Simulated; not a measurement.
# ReHg3: structure types compared, part 2 of 4

Aim: relax 2 candidate structures of ReHg3 by the same steps and rank them by energy.

DFT PBE, scalar-relativistic, plane waves, PAW.

### 4 Relaxing cell and atoms (candidate A)

Input file input.yaml:

```yaml
crystal:
  lattice:
    - [4.8796383432, 0.0, 0.0]
    - [-2.4398191716, 4.2258907665, 0.0]
    - [0.0, 0.0, 5.3431999248]
  atoms:
    - { symbol: Re, position: [0.0, 0.0, 0.0] }
    - { symbol: Hg, position: [0.0, 0.0, 0.5] }
    - { symbol: Hg, position: [0.3333333333, 0.6666666667, 0.0] }
    - { symbol: Hg, position: [0.6666666667, 0.3333333333, 0.0] }
basis:
  ecutwfc: 420
kpoints:
  mp_grid: { grid: [12, 12, 10] }
hamiltonian:
  xc: pbe
scf:
  occupations: { method: gaussian, width: 0.1 }
output:
  forces: true
  stress: true
  eigenvalues: true
relax:
  adjacent_minimum: "off"
  f_tol: 0.01
  max_steps: 80
  cell: { stress_tol: 0.05 }
```

The run is started by

```bash
> dft run input.yaml --threads 1 --pin off --max-ram 2560MiB --backend cpu --events-out ev --progress --plain --runs-dir out
```

The program printed:

```text
Warning: RAYON_NUM_THREADS=1 ignored (pool sized by the plan → 1); use --threads N
Engine: dft, aarch64-unknown-linux-gnu
Pseudopotentials: kind: paw
Pseudopotential: Re, paw, valence charge 15, recommended cutoff 420 eV (normal), Re.paw
Pseudopotential: Hg, paw, valence charge 20, recommended cutoff 420 eV (normal), Hg.paw
Functional definition: PBE
  parameter kappa = 0.804
  parameter beta = 0.06672455060314922
  exchange = pbe_x(kappa = kappa, mu = beta*pi^2/3)
  correlation = pbe_c(beta = beta)
Crystal: 4 atoms, lattice volume = 110.181 Å³
Basis set: ecut = 420 eV, 2171 PW (Γ), exchange–correlation on 72×72×72 points (8 copies of the dense FFT grid, shifted against one another)
Bands: 45, of which v1, the nominal top of the filled ones, is band 38 counted from 1 (37 counted from 0)
Symmetry: 24 space group operations
Space group: P6/mmm (ITA 191), of the structure as read, at distance tolerance 4.8e-5 Å
k-points: 114 of 1440
Non-local potential: Re, projectors of the file, l = 0: 3, l = 1: 2, l = 2: 2, l = 3: 1
Non-local potential: Hg, projectors of the file, l = 0: 3, l = 1: 2, l = 2: 2, l = 3: 1
PAW form: soft (Blöchl's): semilocal exchange-correlation on the pseudo side does not see the compensation charge
PAW one-centre angular grid: Re, 590 points (default); XC on 64 Gauss nodes
PAW one-centre angular grid: Hg, 590 points (default); XC on 64 Gauss nodes
Initial density: superposition of atomic densities (neutral atoms: chi_scale 0, normalization atom), corrected by the library's trained network
Initial wavefunctions: pseudopotential atomic-orbital guess
Functional: x = pbe(κ = 0.804, μ = 0.2195149727645171), c = pbe(β = 0.06672455060314922)
SCF iter   1: F=—  HF=-52304.884071 eV  |F-HF|=—  |Δ(HF+E_count)|=         —  Δρ=1.32e-2  dr2=2.15e-1  ethr=1.77e-3  ⟨swp⟩=6.0  Hψ=17745  notcnv=0  defer=2
preconditioner: auto → LDOS  [metal: Δε(μ)=0.012 eV  Ē_g=9.254 eV  σ=0.100 eV  W_gap=0.07  n_scr=22 (ndim 8)  ℏωp=23.2 eV  f_vac=0.178  D(μ)=5.71/eV (n_scr^D=58)  β→1.0]
SCF iter   2: F=—  HF=-52304.852154 eV  |F-HF|=—  |Δ(HF+E_count)|=   3.19e-2  Δρ=5.31e-3  dr2=2.30e-2  ethr=2.87e-4  ⟨swp⟩=2.2  Hψ=7684  notcnv=0  defer=218
SCF iter   3: F=—  HF=-52304.849654 eV  |F-HF|=—  |Δ(HF+E_count)|=   2.50e-3  Δρ=2.11e-3  dr2=5.65e-3  ethr=3.07e-5  ⟨swp⟩=2.0  Hψ=8729  notcnv=0  defer=218
SCF iter   4: F=—  HF=-52304.848835 eV  |F-HF|=—  |Δ(HF+E_count)|=   8.19e-4  Δρ=8.09e-4  dr2=1.39e-3  ethr=7.53e-6  ⟨swp⟩=2.5  Hψ=7656  notcnv=0  defer=218
SCF iter   5: F=—  HF=-52304.848681 eV  |F-HF|=—  |Δ(HF+E_count)|=   1.54e-4  Δρ=2.19e-4  dr2=8.03e-5  ethr=1.85e-6  ⟨swp⟩=2.0  Hψ=5822  notcnv=0  defer=218
SCF iter   6: F=—  HF=-52304.848688 eV  |F-HF|=—  |Δ(HF+E_count)|=   7.15e-6  Δρ=6.50e-5  dr2=3.39e-6  ethr=1.07e-7  ⟨swp⟩=2.3  Hψ=7528  notcnv=0  defer=207
SCF iter   7: F=—  HF=-52304.848689 eV  |F-HF|=—  |Δ(HF+E_count)|=   5.21e-7  Δρ=1.91e-5  dr2=4.27e-7  ethr=4.52e-9  ⟨swp⟩=2.0  Hψ=8020  notcnv=0  defer=207
SCF iter   8: F=-52304.848689 eV  HF=-52304.848689 eV  |F-HF|=9.79e-9  |Δ(HF+E_count)|=   7.45e-8  Δρ=5.81e-6  dr2=2.51e-8  ethr=1.33e-10  ⟨swp⟩=9.4  Hψ=20248  notcnv=0
SCF 1 converged in 8 iterations: F = -52304.848689 eV  dr2 = 2.51e-8
relax step   1: F+E_penalty+E_count = -52304.84868878 eV  Δ(F+E_penalty+E_count) = +0.000e0 eV  max|allowed force component| = 3.123e-17 eV/Å  Δτ_max = 0.0000 Å  P = -0.084 GPa  Ω = 110.181 Å³  (8 SCF iters, dr2 threshold 1.00e-7 eV, accepted)
Crystal: 4 atoms, lattice volume = 109.835 Å³
Basis set: ecut = 420 eV, 2135 PW (Γ), exchange–correlation on 72×72×72 points (8 copies of the dense FFT grid, shifted against one another)
Initial density: handed on by an earlier stage of this run
Initial wavefunctions: those handed on with the density
iter 1 solved again at ethr=1.69e-6 eV; its pass at ethr=3.10e-3 eV (dr2=1.27e-3 eV) is discarded
SCF iter   1: F=—  HF=-52304.849555 eV  |F-HF|=—  |Δ(HF+E_count)|=         —  Δρ=8.44e-4  dr2=1.39e-3  ethr=1.69e-6  ⟨swp⟩=2.1  Hψ=24675  notcnv=0
preconditioner: auto → LDOS  [metal: Δε(μ)=0.000 eV  Ē_g=9.253 eV  σ=0.100 eV  W_gap=0.00  n_scr=22 (ndim 8)  ℏωp=23.2 eV  f_vac=0.179  D(μ)=5.13/eV (n_scr^D=52)  β→1.0]
SCF iter   2: F=—  HF=-52304.849335 eV  |F-HF|=—  |Δ(HF+E_count)|=   2.20e-4  Δρ=3.37e-4  dr2=1.96e-4  ethr=1.69e-6  ⟨swp⟩=2.2  Hψ=6840  notcnv=0
SCF iter   3: F=—  HF=-52304.849324 eV  |F-HF|=—  |Δ(HF+E_count)|=   1.07e-5  Δρ=2.70e-4  dr2=8.01e-5  ethr=2.61e-7  ⟨swp⟩=2.1  Hψ=8575  notcnv=0
SCF iter   4: F=—  HF=-52304.849302 eV  |F-HF|=—  |Δ(HF+E_count)|=   2.19e-5  Δρ=4.46e-5  dr2=2.45e-6  ethr=1.07e-7  ⟨swp⟩=2.0  Hψ=8171  notcnv=0
SCF iter   5: F=-52304.849302 eV  HF=-52304.849302 eV  |F-HF|=4.08e-8  |Δ(HF+E_count)|=   1.13e-7  Δρ=1.83e-5  dr2=2.13e-7  ethr=5.33e-10  ⟨swp⟩=5.9  Hψ=19764  notcnv=0
SCF 2 converged in 5 iterations: F = -52304.849302 eV  dr2 = 2.13e-7
relax step   2: F+E_penalty+E_count = -52304.84930226 eV  Δ(F+E_penalty+E_count) = -6.135e-4 eV  max|allowed force component| = 2.776e-17 eV/Å  Δτ_max = 0.0000 Å  P = +0.274 GPa  Ω = 109.835 Å³  energy of the carried Pulay correction = +1.244e-4 eV  (5 SCF iters, dr2 threshold 4.00e-7 eV, accepted)
Crystal: 4 atoms, lattice volume = 110.180 Å³
iter 1 solved again at ethr=8.61e-7 eV; its pass at ethr=3.10e-3 eV (dr2=6.46e-4 eV) is discarded
SCF iter   1: F=—  HF=-52304.850033 eV  |F-HF|=—  |Δ(HF+E_count)|=         —  Δρ=4.82e-4  dr2=5.57e-4  ethr=8.61e-7  ⟨swp⟩=2.4  Hψ=20917  notcnv=0
preconditioner: auto → LDOS  [metal: Δε(μ)=0.013 eV  Ē_g=9.244 eV  σ=0.100 eV  W_gap=0.07  n_scr=22 (ndim 8)  ℏωp=23.2 eV  f_vac=0.179  D(μ)=5.10/eV (n_scr^D=52)  β→1.0]
SCF iter   2: F=—  HF=-52304.849944 eV  |F-HF|=—  |Δ(HF+E_count)|=   8.87e-5  Δρ=1.84e-4  dr2=5.15e-5  ethr=7.42e-7  ⟨swp⟩=2.2  Hψ=6896  notcnv=0
SCF iter   3: F=—  HF=-52304.849950 eV  |F-HF|=—  |Δ(HF+E_count)|=   6.40e-6  Δρ=1.37e-4  dr2=2.31e-5  ethr=6.87e-8  ⟨swp⟩=2.0  Hψ=8162  notcnv=0
SCF iter   4: F=—  HF=-52304.849945 eV  |F-HF|=—  |Δ(HF+E_count)|=   5.26e-6  Δρ=2.90e-5  dr2=5.49e-7  ethr=3.08e-8  ⟨swp⟩=2.3  Hψ=7434  notcnv=0
SCF iter   5: F=-52304.849945 eV  HF=-52304.849945 eV  |F-HF|=6.56e-8  |Δ(HF+E_count)|=   6.70e-8  Δρ=1.02e-5  dr2=1.12e-7  ethr=5.33e-10  ⟨swp⟩=5.0  Hψ=18993  notcnv=0
SCF 3 converged in 5 iterations: F = -52304.849945 eV  dr2 = 1.12e-7
relax step   3: F+E_penalty+E_count = -52304.84994508 eV  Δ(F+E_penalty+E_count) = -6.428e-4 eV  max|allowed force component| = 1.214e-17 eV/Å  Δτ_max = 0.0000 Å  P = -0.002 GPa  Ω = 110.180 Å³  energy of the carried Pulay correction = +5.274e-6 eV  (5 SCF iters, dr2 threshold 4.00e-7 eV, accepted)
Initial wavefunctions: pseudopotential atomic-orbital guess (no wavefunctions were taken with the density)
iter 1 solved again at ethr=1.32e-7 eV; its pass at ethr=3.10e-3 eV (dr2=9.91e-5 eV) is discarded
SCF iter   1: F=—  HF=-52304.849772 eV  |F-HF|=—  |Δ(HF+E_count)|=         —  Δρ=7.62e-5  dr2=2.27e-7  ethr=1.32e-7  ⟨swp⟩=3.1  Hψ=30897  notcnv=0
preconditioner: auto → LDOS  [metal: Δε(μ)=0.010 eV  Ē_g=9.239 eV  σ=0.100 eV  W_gap=0.06  n_scr=22 (ndim 8)  ℏωp=23.2 eV  f_vac=0.179  D(μ)=5.11/eV (n_scr^D=52)  β→1.0]
SCF iter   2: F=—  HF=-52304.849941 eV  |F-HF|=—  |Δ(HF+E_count)|=   1.69e-4  Δρ=6.72e-6  dr2=2.68e-8  ethr=3.03e-10  ⟨swp⟩=2.1  Hψ=8232  notcnv=0
SCF iter   3: F=—  HF=-52304.849941 eV  |F-HF|=—  |Δ(HF+E_count)|=   1.12e-8  Δρ=3.68e-6  dr2=1.57e-8  ethr=3.57e-11  ⟨swp⟩=2.0  Hψ=9088  notcnv=0
SCF iter   4: F=—  HF=-52304.849941 eV  |F-HF|=—  |Δ(HF+E_count)|=   1.54e-9  Δρ=1.71e-6  dr2=3.38e-9  ethr=2.10e-11  ⟨swp⟩=1.3  Hψ=5171  notcnv=0
SCF iter   5: F=—  HF=-52304.849941 eV  |F-HF|=—  |Δ(HF+E_count)|=   1.10e-8  Δρ=6.32e-7  dr2=4.17e-10  ethr=4.50e-12  ⟨swp⟩=2.0  Hψ=7558  notcnv=0
SCF iter   6: F=-52304.849941 eV  HF=-52304.849941 eV  |F-HF|=1.46e-11  |Δ(HF+E_count)|=   1.10e-9  Δρ=8.90e-8  dr2=1.51e-11  ethr=1.00e-12  ⟨swp⟩=3.9  Hψ=18102  notcnv=0
SCF 4 converged in 6 iterations: F = -52304.849941 eV  dr2 = 1.51e-11
relax step   4: F+E_penalty+E_count = -52304.84994100 eV  Δ(F+E_penalty+E_count) = +4.081e-6 eV  max|allowed force component| = 2.660e-17 eV/Å  Δτ_max = 0.0000 Å  P = -0.002 GPa  Ω = 110.180 Å³  stress off target by 3.37e-3 GPa  SCF on the basis re-selected at this cell (its energy is not comparable with the rows above)  (6 SCF iters)
basis re-selected at this cell: Δ(F+E_penalty+E_count) = +4.081e-6 eV, ΔP = -0.000 GPa vs the last step (what re-selecting the basis moved, of the pressure what is left beyond the Pulay correction that the steps carried, after the strain that the cell walked since its last selection, with what the two solves' SCF thresholds leave and, on support functions, any second-order correction that the steps lacked; it is no measure of the basis error at this ecutwfc). This SCF's stress stands 3.37e-3 GPa from its target on what of the cell is left free (relax.cell.stress_tol is 5.00e-2 GPa) and its largest allowed force component is 2.66e-17 eV/Å (relax.f_tol is 1.00e-2 eV/Å): within both
SCF converged after 6 iterations
Free energy (F): -52304.849941 eV
Harris-Foulkes:  -52304.849941 eV  (|F-HF|=1.46e-11)
Internal energy: -52304.824397 eV  (E = F + TS)
E sigma→0 (E₀):  -52304.837169 eV
Entropy (-TS):   -0.025544 eV (-6.386 meV/atom)
Fermi energy:    11.557361 eV
--- Per-component energies (eV) ---
  E_band       = -1606.113034
  E_kinetic    = 2348.119759
  E_local      = -11264.218866  (includes V_loc(G=0)·N_el)
  E_nonlocal   = 265.954051
  E_hartree    = 4798.580398
  E_xc         = -1062.902939
  E_vxc        = -1088.066181  (∫ρ·V_xc dr)
  E_paw        = -38490.762137  (= ΣΔE_a)
  E_vpaw       = -1465.065281  (= ΣTr[D̂ρ^β])
  E_aug_tail   = 0.002710  (compensation charges beyond the density's cutoff)
  E_ewald      = -8899.597373
  E_smearing   = -0.025544  (= −TS)
  E_closure    = 0.000000  (closes the sum)
  Σ components = -52304.849941   (vs F -52304.849941, Δ=0.00e0)
--- Forces (eV/Å), atoms counted from 1 ---
  atom   1  Re    -0.00000000     0.00000000     0.00000000
  atom   2  Hg    -0.00000000     0.00000000     0.00000000
  atom   3  Hg     0.00000000    -0.00000000    -0.00000000
  atom   4  Hg    -0.00000000     0.00000000     0.00000000
  max |Σ_I F_I| component: 4.63e-18 eV/Å
--- Stress (GPa, compression-positive) ---
       -0.003371       0.000000      -0.000000
        0.000000      -0.003371      -0.000000
       -0.000000      -0.000000       0.000015
  P = ⅓ Tr σ = -0.0022 GPa (-0.022 kbar)
--- Band table (eV; the first three rows and the last of 114) ---
  k-point 0: bands = ["-103.6167", "-103.6110", "-102.6319", "-67.8494", "-52.1375", "-52.1375", "-52.0633", "-52.0633", "-51.9351", "-51.9218", "-51.1599", "-51.0198", "-51.0198", "-29.8579", "-29.8579", "-29.5862", "2.2904", "4.0261", "4.0261", "4.2684", "4.2684", "4.2871", "4.2871", "4.3067", "4.7988", "4.7988", "5.0705", "5.1973", "5.5446", "5.5446", "5.6398", "5.6398", "8.3964", "9.5164", "9.5164", "11.3074", "11.8208", "11.8208", "13.0652", "15.0504", "15.2636", "15.2636", "16.7807", "18.0222", "18.0222"]
  k-point 1: bands = ["-103.6167", "-103.6110", "-102.6319", "-67.8494", "-52.1375", "-52.1375", "-52.0633", "-52.0633", "-51.9351", "-51.9218", "-51.1598", "-51.0198", "-51.0198", "-29.8579", "-29.8579", "-29.5868", "2.3013", "4.0262", "4.0262", "4.2651", "4.2651", "4.2819", "4.2819", "4.3657", "4.8172", "4.8172", "5.0944", "5.1991", "5.5421", "5.5421", "5.6452", "5.6452", "8.2969", "9.5131", "9.5131", "11.2354", "11.7358", "11.7358", "13.0793", "15.0524", "15.4068", "15.4068", "16.8313", "18.0490", "18.0490"]
  k-point 2: bands = ["-103.6167", "-103.6110", "-102.6319", "-67.8495", "-52.1375", "-52.1375", "-52.0633", "-52.0633", "-51.9351", "-51.9218", "-51.1596", "-51.0198", "-51.0198", "-29.8579", "-29.8579", "-29.5887", "2.3287", "4.0266", "4.0266", "4.2565", "4.2565", "4.2696", "4.2696", "4.5350", "4.8650", "4.8650", "5.1594", "5.2037", "5.5350", "5.5350", "5.6593", "5.6593", "8.0384", "9.5044", "9.5044", "11.0157", "11.5324", "11.5324", "13.1174", "15.0540", "15.7868", "15.7868", "16.8497", "18.1242", "18.1242"]
  k-point 113: bands = ["-103.6138", "-103.6138", "-102.6319", "-67.8496", "-52.1443", "-52.1005", "-52.1005", "-52.0561", "-51.9284", "-51.9284", "-51.1591", "-51.0198", "-51.0198", "-29.8586", "-29.8586", "-29.5934", "2.9241", "3.2885", "3.2885", "3.9896", "4.5258", "4.5258", "4.9877", "4.9877", "5.2498", "5.2678", "5.2983", "5.2983", "5.5997", "5.6774", "5.6774", "7.5771", "7.5771", "8.2939", "8.7651", "10.3561", "10.4808", "10.4808", "11.6040", "11.6040", "14.2349", "14.2349", "19.5580", "19.5580", "20.2707"]
--- Relaxed structure (3 steps of the walk, 3 accepted, 1 SCFs on fresh bases) ---
  F+E_penalty+E_count = -52304.84994100 eV   max|allowed force component| = 2.660e-17 eV/Å   (the final SCF, on the basis selected at the relaxed cell)
  cell:  # Å, volume = 110.1801 Å³
    - [4.870236033651883, 2.5484084181123875e-33, 2.6137522237050126e-34]
    - [-2.4351180168259416, 4.217748127568895, 1.5079830731009326e-19]
    - [2.8620565096991063e-34, 1.9066879595361115e-19, 5.363799796956323]
  atoms:
    - { symbol: Re, position: [1.2987035673963146e-35, 1.2817837156450194e-35, -7.24454326306137e-71] }
    - { symbol: Hg, position: [-3.009265538105056e-36, 9.027796614315168e-36, 0.5] }
    - { symbol: Hg, position: [0.33333333333333337, 0.6666666666666669, -1.2037062152420224e-35] }
    - { symbol: Hg, position: [0.6666666666666666, 0.33333333333333337, 1.2037062152420224e-35] }
```

Wall time 2 min (1 thread of Arm Neoverse V2, shared host); peak memory 0.64 GiB.

The steps of the relaxation:

| step | E - E(step 1) (eV/cell) | largest force component (eV/Å) | pressure (GPa) | volume (Å³) |
| --- | --- | --- | --- | --- |
| 1 | 0.0000 | 0.0000 | -0.08 | 110.18 |
| 2 | -0.0006 | 0.0000 | 0.27 | 109.83 |
| 3 | -0.0013 | 0.0000 | 0.00 | 110.18 |
| 4 | -0.0013 | 0.0000 | 0.00 | 110.18 |

Step 1 is the start. Step 4 repeats the geometry before it on a plane-wave basis chosen anew for that cell, so its energy need not be comparable with the rows above.

|  | before | after | change |
| --- | --- | --- | --- |
| a (Å) | 4.880 | 4.870 | -0.2 % |
| b (Å) | 4.880 | 4.870 | -0.2 % |
| c (Å) | 5.343 | 5.364 | +0.4 % |
| volume (Å³/atom) | 27.55 | 27.55 | 0.0 % |
| shortest distance (Å) | 2.672 | 2.682 | +0.4 % |
| space group (0.01 Å) | P6/mmm | P6/mmm | same |

Forces and stress were held to the start's 24 operations: a distortion of lower symmetry was not tested.

### 5 A further run, with the input changed

Input file input.yaml:

```yaml
crystal:
  lattice:
    - [4.8702360337, 0.0, 0.0]
    - [-2.4351180168, 4.2177481276, 0.0]
    - [0.0, 0.0, 5.363799797]
  atoms:
    - { symbol: Re, position: [0.0, 0.0, 0.0] }
    - { symbol: Hg, position: [0.0, 0.0, 0.5] }
    - { symbol: Hg, position: [0.3333333333, 0.6666666667, 0.0] }
    - { symbol: Hg, position: [0.6666666667, 0.3333333333, 0.0] }
basis:
  ecutwfc: 420
kpoints:
  mp_grid: { grid: [12, 12, 10] }
hamiltonian:
  xc: pbe
scf:
  occupations: { method: gaussian, width: 0.1 }
  max_iter: 60
output:
  forces: true
  eigenvalues: true
  stress: true
total_charge: 0.5
```

The run is started by

```bash
> dft run input.yaml --threads 1 --pin off --max-ram 2560MiB --backend cpu --events-out ev --progress --plain --runs-dir out
```

The program printed, shortened:

```text
Warning: RAYON_NUM_THREADS=1 ignored (pool sized by the plan → 1); use --threads N
[...]
[... 4 set-up lines as earlier in the session ...]
[...]
Crystal: 4 atoms, lattice volume = 110.180 Å³
[...]
--- Forces (eV/Å), atoms counted from 1 ---
  atom   1  Re     0.00000000     0.00000000     0.00000000
  atom   2  Hg     0.00000000     0.00000000     0.00000000
  atom   3  Hg     0.00000000     0.00000000     0.00000000
  atom   4  Hg    -0.00000000    -0.00000000     0.00000000
[...]
--- Stress (GPa, compression-positive) ---
       -0.375128       0.000000       0.000000
        0.000000      -0.375128       0.000000
        0.000000       0.000000      -0.051695
  P = ⅓ Tr σ = -0.2673 GPa (-2.673 kbar)
--- Band table (eV; the first three rows and the last of 114) ---
[...]
```

Run time: 31 s. Hardware: 1 thread of Arm Neoverse V2, shared host; peak memory 0.61 GiB.

### 6 Checking the result

The program finished normally. Convergence says nothing about whether the input makes sense.

In the input, total_charge is 0.5. The typed charge changes the electron count, so this is no longer the system that was meant.

The way back: delete total_charge (the default then holds).

| run | ending | energy change | pressure (GPa) | gap (eV) | force (eV/Å) | cycles | time |
| --- | --- | --- | --- | --- | --- | --- | --- |
| step 4 | converged | - | 0.0 | 0.00 | 0.00 | - | 2 min |
| altered | converged | not comparable | -0.3 | 0.00 | 0.00 | 9 | 31 s |

A charged periodic cell is neutralised by a uniform background, so its energy and pressure also depend on the cell's size.

### 7 Candidate B: Cu3Au (L1_2) type (Pm-3m, No. 221)

The structure is cubic, space group Pm-3m (No. 221). The conventional cell has a = 4.440 Å, b = 4.440 Å, c = 4.440 Å, α = 90.00°, β = 90.00°, γ = 90.00°. Around Re (site symmetry m-3m) lie 12 Hg at 3.14 Å. Hg (site symmetry 4/mmm) is surrounded by 4 Re at 3.14 Å and 8 Hg at 3.14 Å.

```xyz
4
Lattice="4.4403 0.0000 0.0000 0.0000 4.4403 0.0000 0.0000 0.0000 4.4403" Properties=species:S:1:pos:R:3 pbc="T T T"
Re    0.0000    0.0000    0.0000
Hg    0.0000    2.2201    2.2201
Hg    2.2201    0.0000    2.2201
Hg    2.2201    2.2201    0.0000
```

### 8 Quick check of gap, pressure and forces (candidate B)

Input file input.yaml:

```yaml
crystal:
  lattice:
    - [4.4402505391, 0.0, 0.0]
    - [0.0, 4.4402505391, 0.0]
    - [0.0, 0.0, 4.4402505391]
  atoms:
    - { symbol: Re, position: [0.0, 0.0, 0.0] }
    - { symbol: Hg, position: [0.0, 0.5, 0.5] }
    - { symbol: Hg, position: [0.5, 0.0, 0.5] }
    - { symbol: Hg, position: [0.5, 0.5, 0.0] }
basis:
  ecutwfc: 420
kpoints:
  mp_grid: { grid: [4, 4, 4] }
hamiltonian:
  xc: pbe
scf:
  occupations: { method: gaussian, width: 0.1 }
  lower_state_search: "off"
output:
  forces: true
  stress: true
  eigenvalues: true
```

The run is started by

```bash
> dft run input.yaml --threads 1 --pin off --max-ram 2560MiB --backend cpu --events-out ev --progress --plain --runs-dir out
```

The program printed, shortened:

```text
Warning: RAYON_NUM_THREADS=1 ignored (pool sized by the plan → 1); use --threads N
[...]
[... 4 set-up lines as earlier in the session ...]
[...]
Crystal: 4 atoms, lattice volume = 87.543 Å³
[...]
--- Forces (eV/Å), atoms counted from 1 ---
  atom   1  Re    -0.00000000     0.00000000     0.00000000
  atom   2  Hg     0.00000000     0.00000000    -0.00000000
  atom   3  Hg     0.00000000    -0.00000000     0.00000000
  atom   4  Hg     0.00000000    -0.00000000     0.00000000
[...]
--- Stress (GPa, compression-positive) ---
      -10.879818       0.000000       0.000000
        0.000000     -10.879818       0.000000
        0.000000       0.000000     -10.879818
  P = ⅓ Tr σ = -10.8798 GPa (-108.798 kbar)
--- Band table (eV; the first three rows and the last of 10) ---
[...]
```

It took 2.1 s on 1 thread of Arm Neoverse V2, shared host; peak memory 0.33 GiB.

From the probe: pressure -10.9 GPa, largest force 0.00 eV/Å, gap on this mesh none (metal). Stress or forces are large, so a loose relaxation on a coarse mesh comes first.

[end of part 2 of 4]
